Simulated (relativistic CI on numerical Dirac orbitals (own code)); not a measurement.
# Ag³³⁺: one ion under different settings

How much do the settings matter for Ag³³⁺? One ion, several inputs.

Method: Dirac-Coulomb-Breit CI, KLI orbitals optimised for each configuration, model QED (radiative potential, 1s self-energy scaled to tabulated hydrogen-like ionisation energies), numerical settings as typed. Code: relativistic CI on numerical Dirac orbitals (own code) version 3.

### Step 1. The system

```
ion            : Ag³³⁺ (Ag XXXIV)
nuclear charge : 47
electrons      : 14
isotope        : A = 107
```

### Step 2. The usual input

Input settings:

```ini
atom Ag  Z=47  charge=33  electrons=14
nucleus A=107  rms_radius_fm=4.5454
hamiltonian dirac-coulomb  breit=on  qed=on  c_scale=1
orbitals kli  potential=per-configuration
slater_scale 1
correlation none
mixing on
grid step=0.0125 r_max=3.6
scf mixing=0.4 start=green max_iterations=150 tolerance=2e-08 node_fill=0.05
configurations
  [Ne] 3s2 3p2
  [Ne] 3s 3p3
  [Ne] 3s2 3p 3d
  [Ne] 3p4
  [Ne] 3s2 3d2
end
```

On the command line:

```
$ python run_levels.py task.json out
```

One command runs all members of the session, one after another, from task.json.

The program writes no log. Results of the run, from its result record (rounded, main fields):

```text
{
  "status": "converged",
  "levels [i, E_cm, J2, conf, term, w_term, w_jj]": [
    [0, 0, 0, "3s2 3p2", "3P", 0.7461, 0.9827],
    [1, 300951.69, 2, "3s2 3p2", "3P", 0.9949, 0.9949],
    [2, 345851.09, 4, "3s2 3p2", "1D", 0.5579, 0.9829],
    [3, 670395.02, 4, "3s2 3p2", "3P", 0.5556, 0.9792],
    [4, 745314.47, 0, "3s2 3p2", "1S", 0.7283, 0.9707],
    [5, 941321.56, 4, "3s 3p3", "5S*", 0.5638, 0.8329],
    [6, 1091318.2, 2, "3s 3p3", "3D*", 0.4957, 0.7417],
    [7, 1212422.6, 4, "3s 3p3", "3D*", 0.4695, 0.7849],
    [8, 1282212.8, 4, "3s2 3p 3d", "3F*", 0.5819, 0.8801],
    [9, 1288309, 6, "3s 3p3", "3D*", 0.8133, 0.8133],
    [10, 1391391.5, 0, "3s 3p3", "3P*", 0.9024, 0.9024],
    [11, 1418301, 2, "3s 3p3", "3P*", 0.5265, 0.672],
    [12, 1445501.8, 4, "3s2 3p 3d", "3F*", 0.3041, 0.4161],
    [13, 1468583.4, 6, "3s2 3p 3d", "3F*", 0.7603, 0.7421],
    "... 16 more rows left out ..."
  ],
  "total_energy [Ha]": -4449.5995559,
  "n_levels_all": 41,
  "overlap": 2.41171e-12,
  "scf_iterations": [8, 8, 9, 9, 9],
  "orbital_energies [Ha]": {"1s": -999.413, "2s": -203.515, "2p1/2": -194.649, "2p3/2": -188.018, "3s": -79.5145, "3p1/2": -76.3489, "3p3/2": -74.7373},
  "configurations [conf, odd, states, E_av_Ha, breit_Ha, qed_Ha]": [
    ["3s2 3p2", 0, 15, -4453.040756, 3.168, 2.393],
    ["3s 3p3", 1, 40, -4448.670024, 3.179, 2.363],
    ["3s2 3p 3d", 1, 60, -4447.553654, 3.135, 2.391],
    ["3p4", 0, 15, -4443.803224, 3.19, 2.332],
    ["3s2 3d2", 0, 45, -4441.87774, 3.104, 2.389]
  ],
  "scf_steps of the first configuration [iteration, E_Ha, residual, outer_eigenvalue_Ha]": [
    [1, -4428.057226, 3.96, -97.85],
    [2, -4444.57768, 2.32, -87.56],
    [3, -4453.035569, 0.0591, -74.86],
    [4, -4453.038627, 0.0257, -74.88],
    [5, -4453.040756, 0.000205, -74.74],
    [6, -4453.040755, 3.59e-05, -74.74],
    [7, -4453.040756, 2.47e-06, -74.74],
    [8, -4453.040756, 1.52e-08, -74.74]
  ]
}
```

It took 0.18 s on 1 thread, shared host.

### Step 3. Start potential thomas-fermi

Changes to the settings of step 2:

```diff
@@ -8,3 +8,3 @@
 grid step=0.0125 r_max=3.6
-scf mixing=0.4 start=green max_iterations=150 tolerance=2e-08 node_fill=0.05
+scf mixing=0.4 start=thomas-fermi max_iterations=150 tolerance=2e-08 node_fill=0.05
 configurations
```

Main fields:

```text
{
  "status": "converged",
  "levels [i, E_cm, J2, conf, term, w_term]": [
    [0, 0, 0, "3s2 3p2", "3P", 0.7461],
    [1, 300951.69, 2, "3s2 3p2", "3P", 0.9949],
    [2, 345851.09, 4, "3s2 3p2", "1D", 0.5579],
    [3, 670395.02, 4, "3s2 3p2", "3P", 0.5556],
    [4, 745314.47, 0, "3s2 3p2", "1S", 0.7283],
    [5, 941321.56, 4, "3s 3p3", "5S*", 0.5638],
    [6, 1091318.2, 2, "3s 3p3", "3D*", 0.4957],
    [7, 1212422.6, 4, "3s 3p3", "3D*", 0.4695],
    "... 22 more rows left out ..."
  ],
  "total_energy [Ha]": -4449.5995559,
  "n_levels_all": 41,
  "overlap": 2.41452e-12,
  "scf_iterations": [9, 8, 9, 8, 10],
  "orbital_energies [Ha]": {"1s": -999.413, "2s": -203.515, "2p1/2": -194.649, "2p3/2": -188.018, "3s": -79.5145, "3p1/2": -76.3489, "3p3/2": -74.7373},
  "configurations [conf, odd, states, E_av_Ha, breit_Ha, qed_Ha]": [
    ["3s2 3p2", 0, 15, -4453.040756, 3.168, 2.393],
    ["3s 3p3", 1, 40, -4448.670024, 3.179, 2.363],
    ["3s2 3p 3d", 1, 60, -4447.553654, 3.135, 2.391],
    ["3p4", 0, 15, -4443.803224, 3.19, 2.332],
    ["3s2 3d2", 0, 45, -4441.87774, 3.104, 2.389]
  ],
  "scf_steps of the first configuration [iteration, E_Ha, residual, outer_eigenvalue_Ha]": [
    [1, -4423.595233, 2.81, -67.1],
    [2, -4444.376095, 1.6, -70.51],
    [3, -4453.034683, 0.0362, -74.73],
    [4, -4453.039407, 0.0179, -74.79],
    [5, -4453.040778, 0.000568, -74.73],
    [6, -4453.040759, 4.22e-05, -74.74],
    [7, -4453.040756, 1.31e-06, -74.74],
    [8, -4453.040756, 2.55e-08, -74.74],
    [9, -4453.040756, 9.66e-09, -74.74]
  ]
}
```

Wall time 0.18 s (1 thread, shared host).

### Step 4. Potential mixing 0.9

Changes to the settings of step 3:

```diff
@@ -8,3 +8,3 @@
 grid step=0.0125 r_max=3.6
-scf mixing=0.4 start=thomas-fermi max_iterations=150 tolerance=2e-08 node_fill=0.05
+scf mixing=0.9 start=green max_iterations=150 tolerance=2e-08 node_fill=0.05
 configurations
```

Main fields:

```text
{
  "status": "converged",
  "levels [i, E_cm, J2, conf, term, w_term]": [
    [0, 0, 0, "3s2 3p2", "3P", 0.7461],
    [1, 300951.69, 2, "3s2 3p2", "3P", 0.9949],
    [2, 345851.09, 4, "3s2 3p2", "1D", 0.5579],
    [3, 670395.02, 4, "3s2 3p2", "3P", 0.5556],
    [4, 745314.47, 0, "3s2 3p2", "1S", 0.7283],
    [5, 941321.56, 4, "3s 3p3", "5S*", 0.5638],
    [6, 1091318.2, 2, "3s 3p3", "3D*", 0.4957],
    [7, 1212422.6, 4, "3s 3p3", "3D*", 0.4695],
    "... 22 more rows left out ..."
  ],
  "total_energy [Ha]": -4449.5995559,
  "n_levels_all": 41,
  "overlap": 2.41571e-12,
  "scf_iterations": [7, 7, 7, 7, 7],
  "orbital_energies [Ha]": {"1s": -999.413, "2s": -203.515, "2p1/2": -194.649, "2p3/2": -188.018, "3s": -79.5145, "3p1/2": -76.3489, "3p3/2": -74.7373},
  "configurations [conf, odd, states, E_av_Ha, breit_Ha, qed_Ha]": [
    ["3s2 3p2", 0, 15, -4453.040756, 3.168, 2.393],
    ["3s 3p3", 1, 40, -4448.670024, 3.179, 2.363],
    ["3s2 3p 3d", 1, 60, -4447.553654, 3.135, 2.391],
    ["3p4", 0, 15, -4443.803224, 3.19, 2.332],
    ["3s2 3d2", 0, 45, -4441.87774, 3.104, 2.389]
  ],
  "scf_steps of the first configuration [iteration, E_Ha, residual, outer_eigenvalue_Ha]": [
    [1, -4428.057226, 3.96, -97.85],
    [2, -4453.021529, 0.125, -75.9],
    [3, -4453.040891, 0.00475, -74.78],
    [4, -4453.040754, 7.02e-05, -74.74],
    [5, -4453.040757, 5.16e-06, -74.74],
    [6, -4453.040756, 8.92e-08, -74.74],
    [7, -4453.040756, 2.64e-10, -74.74]
  ]
}
```

Run time: 0.17 s. Hardware: 1 thread, shared host.

### Step 5. Potential mixing 0.9, speed-of-light factor 0.8, tolerance 1e-05

Input settings:

```ini
atom Ag  Z=47  charge=33  electrons=14
nucleus A=107  rms_radius_fm=4.5454
hamiltonian dirac-coulomb  breit=on  qed=on  c_scale=0.8
orbitals kli  potential=per-configuration
slater_scale 1
correlation none
mixing on
grid step=0.0125 r_max=3.6
scf mixing=0.9 start=green max_iterations=150 tolerance=1e-05 node_fill=0.05
configurations
  [Ne] 3s2 3p2
  [Ne] 3s 3p3
  [Ne] 3s2 3p 3d
  [Ne] 3p4
  [Ne] 3s2 3d2
end
```

Main fields:

```text
{
  "status": "converged",
  "levels [i, E_cm, J2, conf, term, w_term]": [
    [0, 0, 0, "3s2 3p2", "3P", 0.7193],
    [1, 513369.8, 2, "3s2 3p2", "3P", 0.9962],
    [2, 559520.87, 4, "3s2 3p2", "1D", 0.6009],
    [3, 1097053, 4, "3s2 3p2", "3P", 0.5981],
    [4, 1174843.3, 0, "3s2 3p2", "1S", 0.7037],
    [5, 1205918, 4, "3s 3p3", "5S*", 0.4119],
    [6, 1352988.9, 2, "3s 3p3", "3D*", 0.4034],
    [7, 1515791.5, 4, "3s2 3p 3d", "3F*", 0.7161],
    "... 22 more rows left out ..."
  ],
  "total_energy [Ha]": -4518.7182676,
  "n_levels_all": 41,
  "overlap": 2.1921e-12,
  "scf_iterations": [5, 5, 5, 5, 5],
  "orbital_energies [Ha]": {"1s": -1017.56, "2s": -208.254, "2p1/2": -198.947, "2p3/2": -188.137, "3s": -80.8797, "3p1/2": -77.5825, "3p3/2": -74.9531},
  "configurations [conf, odd, states, E_av_Ha, breit_Ha, qed_Ha]": [
    ["3s2 3p2", 0, 15, -4523.261237, 5.056, 2.897],
    ["3s 3p3", 1, 40, -4518.074687, 5.071, 2.859],
    ["3s2 3p 3d", 1, 60, -4517.260335, 5.004, 2.895],
    ["3p4", 0, 15, -4512.385081, 5.088, 2.82],
    ["3s2 3d2", 0, 45, -4511.071682, 4.953, 2.893]
  ],
  "scf_steps of the first configuration [iteration, E_Ha, residual, outer_eigenvalue_Ha]": [
    [1, -4496.9177, 4.08, -98.49],
    [2, -4523.242813, 0.126, -76.13],
    [3, -4523.261382, 0.00499, -75],
    [4, -4523.261235, 6.67e-05, -74.95],
    [5, -4523.261237, 4.92e-06, -74.95]
  ]
}
```

Run time: 0.16 s. Hardware: 1 thread, shared host.

With a scaled speed of light this is not the real ion; the QED potentials keep the true α and change only through the orbitals.

### Step 6. Slater scale 0

Input settings:

```ini
atom Ag  Z=47  charge=33  electrons=14
nucleus A=107  rms_radius_fm=4.5454
hamiltonian dirac-coulomb  breit=on  qed=on  c_scale=1
orbitals kli  potential=per-configuration
slater_scale 0
correlation none
mixing on
grid step=0.0125 r_max=3.6
scf mixing=0.4 start=green max_iterations=85 tolerance=2e-08 node_fill=0.05
configurations
  [Ne] 3s2 3p2
  [Ne] 3s 3p3
  [Ne] 3s2 3p 3d
  [Ne] 3p4
  [Ne] 3s2 3d2
end
```

Main fields:

```text
{
  "status": "converged",
  "levels [i, E_cm, J2, conf, term, w_term]": [
    [0, 0, 0, "3s2 3p2", "3P", 0.6671],
    [1, 343305, 4, "3s2 3p2", "1D", 0.6662],
    [2, 344154.38, 2, "3s2 3p2", "3P", 1],
    [3, 688366.44, 4, "3s2 3p2", "3P", 0.6662],
    [4, 689425.93, 0, "3s2 3p2", "1S", 0.6671],
    [5, 1069191.2, 4, "3s 3p3", "3P*", 0.4996],
    [6, 1069534.9, 2, "3s 3p3", "1P*", 0.333],
    [7, 1382858.4, 4, "3s2 3p 3d", "3F*", 0.7462],
    "... 22 more rows left out ..."
  ],
  "total_energy [Ha]": -4449.5694474,
  "n_levels_all": 41,
  "overlap": 2.41171e-12,
  "scf_iterations": [8, 8, 9, 9, 9],
  "orbital_energies [Ha]": {"1s": -999.413, "2s": -203.515, "2p1/2": -194.649, "2p3/2": -188.018, "3s": -79.5145, "3p1/2": -76.3489, "3p3/2": -74.7373},
  "configurations [conf, odd, states, E_av_Ha, breit_Ha, qed_Ha]": [
    ["3s2 3p2", 0, 15, -4453.040756, 3.168, 2.393],
    ["3s 3p3", 1, 40, -4448.670024, 3.179, 2.363],
    ["3s2 3p 3d", 1, 60, -4447.553654, 3.135, 2.391],
    ["3p4", 0, 15, -4443.803224, 3.19, 2.332],
    ["3s2 3d2", 0, 45, -4441.87774, 3.104, 2.389]
  ],
  "scf_steps of the first configuration [iteration, E_Ha, residual, outer_eigenvalue_Ha]": [
    [1, -4428.057226, 3.96, -97.85],
    [2, -4444.57768, 2.32, -87.56],
    [3, -4453.035569, 0.0591, -74.86],
    [4, -4453.038627, 0.0257, -74.88],
    [5, -4453.040756, 0.000205, -74.74],
    [6, -4453.040755, 3.59e-05, -74.74],
    [7, -4453.040756, 2.47e-06, -74.74],
    [8, -4453.040756, 1.52e-08, -74.74]
  ]
}
```

Wall time 0.18 s (1 thread, shared host).

A bad setting: its result is shown only for the comparison.

### Step 7. The runs side by side

| setting | total energy less usual (Ha) | largest shift of a level among the lowest eight of both runs, same label and place (cm⁻¹) | SCF iterations | time | lowest level | kind of change |
| --- | --- | --- | --- | --- | --- | --- |
| usual | 0 | 0 | 43 | 0.18 s | 3p2 [3p1/2^2] J=0 | - |
| start potential thomas-fermi | 0 | 0 | 44 | 0.18 s | 3p2 [3p1/2^2] J=0 | numerical |
| potential mixing 0.9 | 0 | 0 | 35 | 0.17 s | 3p2 [3p1/2^2] J=0 | numerical |
| potential mixing 0.9, speed-of-light factor 0.8, tolerance 1e-05 | -69.1 | 430000 | 25 | 0.16 s | 3p2 [3p1/2^2] J=0 | unphysical constant |
| Slater scale 0 | 0.0301 | 55900 | 43 | 0.18 s | 3p2 [3p1/2^2] J=0 | unsound |

### Step 8. What came out

```
                    quantity              value
lowest level, usual settings  3p2 [3p1/2^2] J=0
                total energy      -4449.5996 Ha
            first excitation        300952 cm⁻¹
```

In words: Among the runs whose levels can be followed, they move most under «potential mixing 0.9, speed-of-light factor 0.8, tolerance 1e-05» (unphysical constant), by up to 430000 cm⁻¹. No visible change in the result comes from «start potential thomas-fermi» or «potential mixing 0.9». Only the listed configurations are in the model.
